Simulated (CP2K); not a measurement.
# B3LYP/6-31G(d) (spherical functions) run of TiH4O4 (SMILES O[Ti](O)(O)O)

What is the energy change on altering one bond length of TiH4O4 at B3LYP/6-31G* (spherical functions)? 

The calculation is run with CP2K 2026.2.

5 further runs of the same task are left out: 3 that didn't finish, 2 set aside as unsound or not needed.

## (1) The molecule

TiH4O4: 9 atoms, total charge 0, spin state singlet. As SMILES, `O[Ti](O)(O)O`. The coordinates come from a PBE0-D4/def2-TZVP relaxation. This is one conformer, not always the lowest.

Bond lengths: O1–Ti2 1.801 Å, Ti2–O3 1.801 Å, Ti2–O4 1.801 Å, Ti2–O5 1.801 Å, O1–H6 0.958 Å, O3–H7 0.958 Å, O4–H8 0.958 Å, O5–H9 0.958 Å. Angles: O1–Ti2–O3 108.5°, O1–Ti2–O4 109.9°, O1–Ti2–O5 110.0°, O3–Ti2–O4 110.0°, O3–Ti2–O5 109.9°, O4–Ti2–O5 108.5°, Ti2–O1–H6 129.5°, Ti2–O3–H7 129.5°, Ti2–O4–H8 129.5°, Ti2–O5–H9 129.6°.

## (2) A single-point energy at B3LYP/6-31G(d) (spherical functions)

The input, molecule.xyz:

```xyz
9

O     -0.125250     1.268390    -1.272730
Ti     0.000070     0.000090    -0.000050
O      1.651710    -0.715310    -0.066120
O     -1.235630    -1.279200    -0.283830
O     -0.290490     0.726280     1.622320
H     -0.813470     1.413950    -1.922910
H      2.270980    -0.885970     0.644480
H     -1.123140    -2.176250    -0.600550
H     -0.334770     1.648010     1.879390
```

The input, qs.inp:

```
&GLOBAL
 PROJECT qs
 RUN_TYPE ENERGY
 PRINT_LEVEL MEDIUM
&END GLOBAL

&FORCE_EVAL
 METHOD Quickstep
 &DFT
  BASIS_SET_FILE_NAME ./6_31gs.basis
  POTENTIAL_FILE_NAME POTENTIAL
  CHARGE 0
  MULTIPLICITY 1
  &QS
   METHOD GAPW
   EPS_DEFAULT 1.0E-10
  &END QS
  &MGRID
   CUTOFF 280
   REL_CUTOFF 50
   NGRIDS 4
  &END MGRID
  &POISSON
   PERIODIC NONE
   POISSON_SOLVER MULTIPOLE
  &END POISSON
  &SCF
   SCF_GUESS ATOMIC
   EPS_SCF 1.0E-06
   MAX_SCF 40
   &OT ON
    MINIMIZER DIIS
    PRECONDITIONER FULL_ALL
   &END OT
   &OUTER_SCF
    EPS_SCF 1.0E-06
    MAX_SCF 5
   &END OUTER_SCF
  &END SCF
  &XC
   &XC_FUNCTIONAL
    &HYB_GGA_XC_B3LYP
    &END HYB_GGA_XC_B3LYP
   &END XC_FUNCTIONAL
   &HF
    FRACTION 0.2
    &SCREENING
     EPS_SCHWARZ 1.0E-10
     SCREEN_ON_INITIAL_P F
    &END SCREENING
    &INTERACTION_POTENTIAL
     POTENTIAL_TYPE COULOMB
    &END INTERACTION_POTENTIAL
    &MEMORY
     MAX_MEMORY 1050
    &END MEMORY
   &END HF
  &END XC
  &PRINT
   &MOMENTS
    PERIODIC F
    REFERENCE COM
    MAX_MOMENT 1
   &END MOMENTS
   &MO_CUBES
    NLUMO 3
    NHOMO -1
    WRITE_CUBE F
   &END MO_CUBES
   &LOWDIN ON
   &END LOWDIN
   &HIRSHFELD OFF
   &END HIRSHFELD
  &END PRINT
 &END DFT
 &SUBSYS
  &CELL
   ABC [angstrom] 10.5 10.8 10.8
   PERIODIC NONE
  &END CELL
  &TOPOLOGY
   COORD_FILE_NAME molecule.xyz
   COORD_FILE_FORMAT XYZ
   &CENTER_COORDINATES
   &END CENTER_COORDINATES
  &END TOPOLOGY
  &KIND O
   BASIS_SET 6-31Gs
   POTENTIAL ALL
   LEBEDEV_GRID 194
   RADIAL_GRID 100
  &END KIND
  &KIND Ti
   BASIS_SET 6-31Gs
   POTENTIAL ALL
   LEBEDEV_GRID 194
   RADIAL_GRID 100
  &END KIND
  &KIND H
   BASIS_SET 6-31Gs
   POTENTIAL ALL
   LEBEDEV_GRID 194
   RADIAL_GRID 100
  &END KIND
 &END SUBSYS
&END FORCE_EVAL
```

The run is started by

```console
OMP_NUM_THREADS=1 cp2k.psmp -i qs.inp > qs.out 2>&1
```

Log, cut to the lines that bear on the results:

```text
CP2K| version string:                                       CP2K version 2026.2
[...]
 GLOBAL| Method name                                                        CP2K
[...]
 GLOBAL| Run type                                                         ENERGY
[...]
 DFT| Spin restricted Kohn-Sham (RKS) calculation                            RKS
 DFT| Multiplicity                                                             1
[...]
 DFT| Charge                                                                   0
[...]
 FUNCTIONAL| HYB_GGA_XC_B3LYP:
[...]
 QS| Method:                                                                GAPW
[...]
 QS| Density cutoff [a.u.]:                                                140.0
[...]
 QS| Relative density cutoff [a.u.]:                                        25.0
[...]
                             - Atoms:                                          9
[...]
                             - Spherical basis functions:                     98
[...]
 Number of electrons:                                                         58
[...]
     1 OT DIIS     0.15E+00   12.4     0.45918005     -1084.6182414302 -1.08E+03
[...]
    10 OT DIIS     0.15E+00    3.5     0.00000026     -1152.9112990290  3.37E-10
  *** SCF run converged in    10 steps ***
[...]
  Overlap energy of the core charge distribution:               0.00000022847337
  Self energy of the core charge distribution:               -656.58205890104909
  Core Hamiltonian energy:                                   -532.85431022462069
  Hartree energy:                                             188.94457932504397
  Exchange-correlation energy:                                -19.98547063921753
  Hartree-Fock Exchange energy:                               -15.06544167170395
[...]
                     Mulliken Population Analysis
 #  Atom  Element  Kind  Atomic population                           Net charge
       1     O        1          8.783232                             -0.783232
       2     Ti       2         20.596905                              1.403095
       3     O        1          8.782875                             -0.782875
       4     O        1          8.783134                             -0.783134
       5     O        1          8.782875                             -0.782875
       6     H        3          0.567844                              0.432156
       7     H        3          0.567473                              0.432527
       8     H        3          0.567768                              0.432232
       9     H        3          0.567894                              0.432106
 # Total charge                             58.000000                  0.000000
[...]
  Dipole moment [Debye]
    X=  0.6220332E-02 Y= -0.2824063E-02 Z= -0.1351664E-02  Total=      0.0069638
[...]
 WARNING : did not converge in ot_eigensolver
 number of iterations          299  exceeded maximum
 current gradient / target gradient   1.8345640664564177E-005  /    1.0000000000000001E-005
[...]
 HOMO - LUMO gap [eV] :    7.149251
 ENERGY| Total FORCE_EVAL ( QS ) energy [hartree]          -1152.911299028975009
[...]
```

Run time: 3.4 min. Hardware: 1 thread of Intel Xeon at 2.70GHz, shared host; peak memory 0.82 GiB.

## (3) The distorted shape, same level

The input, run.inp:

```
&GLOBAL
  PROJECT_NAME run
  RUN_TYPE ENERGY
  PRINT_LEVEL MEDIUM
&END
&FORCE_EVAL
  METHOD QUICKSTEP
  &DFT
    BASIS_SET_FILE_NAME ./6_31gs.basis
    POTENTIAL_FILE_NAME POTENTIAL
    CHARGE 0
    MULTIPLICITY 1
    ! Quickstep
    &QS
      METHOD GAPW
      EPS_DEFAULT 1.0E-10
    &END
    ! plane-wave cutoff in Ry
    &MGRID
      CUTOFF 280
      REL_CUTOFF 50
      NGRIDS 4
    &END
    &POISSON
      PERIODIC NONE
      POISSON_SOLVER MULTIPOLE
    &END
    &SCF
      SCF_GUESS ATOMIC
      EPS_SCF 1.0E-06
      MAX_SCF 40
      &OT ON
        MINIMIZER DIIS
        PRECONDITIONER FULL_ALL
      &END
      &OUTER_SCF
        EPS_SCF 1.0E-06
        MAX_SCF 5
      &END
    &END
    ! exchange and correlation
    &XC
      &XC_FUNCTIONAL
        &HYB_GGA_XC_B3LYP
        &END
      &END
      &HF
        FRACTION 0.2
        &SCREENING
          EPS_SCHWARZ 1.0E-10
          SCREEN_ON_INITIAL_P F
        &END
        &INTERACTION_POTENTIAL
          POTENTIAL_TYPE COULOMB
        &END
        &MEMORY
          MAX_MEMORY 1050
        &END
      &END
    &END
    &PRINT
      &MOMENTS
        PERIODIC F
        REFERENCE COM
        MAX_MOMENT 1
      &END
      &MO_CUBES
        NLUMO 3
        NHOMO -1
        WRITE_CUBE F
      &END
      &LOWDIN ON
      &END
      &HIRSHFELD OFF
      &END
    &END
  &END
  &SUBSYS
    ! vacuum box
    &CELL
      ABC [angstrom] 10.5 11.2 11.4
      PERIODIC NONE
    &END
    &COORD
      O      4.544413     7.566626     4.130849
      Ti     4.732395     5.664153     6.039892
      O      6.384035     4.948754     5.973822
      O      3.496695     4.384864     5.756112
      O      4.441835     6.390344     7.662262
      H      3.856193     7.712186     3.480668
      H      7.003305     4.778094     6.684422
      H      3.609185     3.487813     5.439392
      H      4.397555     7.312073     7.919332
    &END
    &KIND O
      BASIS_SET 6-31Gs
      POTENTIAL ALL
      LEBEDEV_GRID 194
      RADIAL_GRID 100
    &END
    &KIND Ti
      BASIS_SET 6-31Gs
      POTENTIAL ALL
      LEBEDEV_GRID 194
      RADIAL_GRID 100
    &END
    &KIND H
      BASIS_SET 6-31Gs
      POTENTIAL ALL
      LEBEDEV_GRID 194
      RADIAL_GRID 100
    &END
  &END
&END
```

The run is started by

```console
OMP_NUM_THREADS=1 cp2k.psmp run.inp > run.out
```

Log, cut to the lines that bear on the results:

```text
CP2K| version string:                                       CP2K version 2026.2
[...]
 GLOBAL| Method name                                                        CP2K
[...]
 GLOBAL| Run type                                                         ENERGY
[...]
 DFT| Spin restricted Kohn-Sham (RKS) calculation                            RKS
 DFT| Multiplicity                                                             1
[...]
 DFT| Charge                                                                   0
[...]
 FUNCTIONAL| HYB_GGA_XC_B3LYP:
[...]
 QS| Method:                                                                GAPW
[...]
 QS| Density cutoff [a.u.]:                                                140.0
[...]
 QS| Relative density cutoff [a.u.]:                                        25.0
[...]
                             - Atoms:                                          9
[...]
                             - Spherical basis functions:                     98
[...]
 Number of electrons:                                                         58
[...]
     1 OT DIIS     0.15E+00   12.0     0.47219719     -1081.3285726095 -1.08E+03
[...]
    13 OT DIIS     0.15E+00    9.6     0.00000042     -1152.7968499769 -1.21E-09
  *** SCF run converged in    13 steps ***
[...]
  Overlap energy of the core charge distribution:               0.00000022846884
  Self energy of the core charge distribution:               -656.58205890104909
  Core Hamiltonian energy:                                   -533.20762922364611
  Hartree energy:                                             189.28109072098877
  Exchange-correlation energy:                                -19.87161817105303
  Hartree-Fock Exchange energy:                               -15.02909708252009
[...]
  Dipole moment [Debye]
    X=  0.6100695E+00 Y= -0.2596517E+01 Z=  0.2803037E+01  Total=      3.8692508
[...]
 HOMO - LUMO gap [eV] :    2.858289
 ENERGY| Total FORCE_EVAL ( QS ) energy [hartree]          -1152.796849976863314
[...]
```

Wall time 3.6 min (1 thread of Intel Xeon at 2.70GHz, shared host); peak memory 0.83 GiB.

## (4) What came out

Level: B3LYP/6-31G* (spherical functions).

| quantity | value |
| --- | --- |
| first shape: total energy | -1152.91130 Eh |
| first shape: dipole moment | 0.01 D |
| first shape: HOMO energy | -8.21 eV |
| first shape: LUMO energy | -1.06 eV |
| first shape: HOMO–LUMO gap | 7.15 eV |
| distorted shape: total energy | -1152.79685 Eh |
| distorted shape: dipole moment | 3.87 D |
| distorted shape: HOMO energy | -5.57 eV |
| distorted shape: LUMO energy | -2.71 eV |
| distorted shape: HOMO–LUMO gap | 2.86 eV |
| energy change with the O1–Ti2 bond stretched from 1.801 to 2.702 Å | 3.114 eV |

In words: With the O1–Ti2 bond stretched from 1.801 to 2.702 Å the energy rises by 3.11 eV (72 kcal/mol). The first shape isn't relaxed at this level, so the change isn't measured from a minimum. A restricted reference can't describe the breaking bond well at this length.
